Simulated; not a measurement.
Crystal: ZrGa.

```xyz
2
Lattice="0.0000 2.7531 2.7531 2.7531 0.0000 2.7531 2.7531 2.7531 0.0000" Properties=species:S:1:pos:R:3 pbc="T T T"
Zr    0.0000    0.0000    0.0000
Ga    1.3766    1.3766    1.3766
```

The cell was built by a generator and needn't be a form met in nature.

* Program: an electronic-structure code
* Task: single point
* Functional: PBE
* Potentials or basis: all-electron LAPW, scalar-relativistic
* Cutoff: 319 eV (chosen from the basis error)
* Basis error allowed: 0.001 eV/atom
* k mesh: 8 × 8 × 8
* Occupations: fermi-dirac, width 0.05 eV
* Spin: no spin polarisation

On this cell: pressure 30.5 GPa; largest force zero by symmetry; band gap on the k mesh none (metal or under the smearing width).

The same run follows on a disturbed copy (atoms moved at random, drawn with an rms of 0.05 Å):

```
Zr Ga
1.0
     0.00000    2.75315    2.75315
     2.75315    0.00000    2.75315
     2.75315    2.75315    0.00000
Zr Ga
1 1
Direct
  0.00611 0.99389 0.98523
  0.24682 0.24988 0.25554
```

Q: What does the disturbed cell give?

A: The energy (extrapolated to zero smearing) moves by +21.0 meV/atom; pressure 30.7 GPa; largest force 1.107 eV/Å; band gap on the k mesh none (metal or under the smearing width).

Forces on the atoms (eV/Å):
```
Zr   0.987  0.444 -0.234
Ga  -0.987 -0.444  0.234
```

Stress tensor (GPa, compression positive):
```
30.26  1.16 -3.12
 1.16 30.89 -7.33
-3.12 -7.33 31.02
```

Caveats: the pressure on the cell as given is tens of GPa (some runs).

Time and hardware: of two timed runs behind this (PBE single point; inputs of 2 atoms), the shorter needed 19 s of wall time and the longer 2.5 min, on one thread of Arm Neoverse V2. Launch command: `dft run input.yaml --threads 1 --pin off --max-ram 3072MiB --backend cpu --events-out ev --progress --plain --runs-dir out`. The hosts were shared, and the program was a development build.
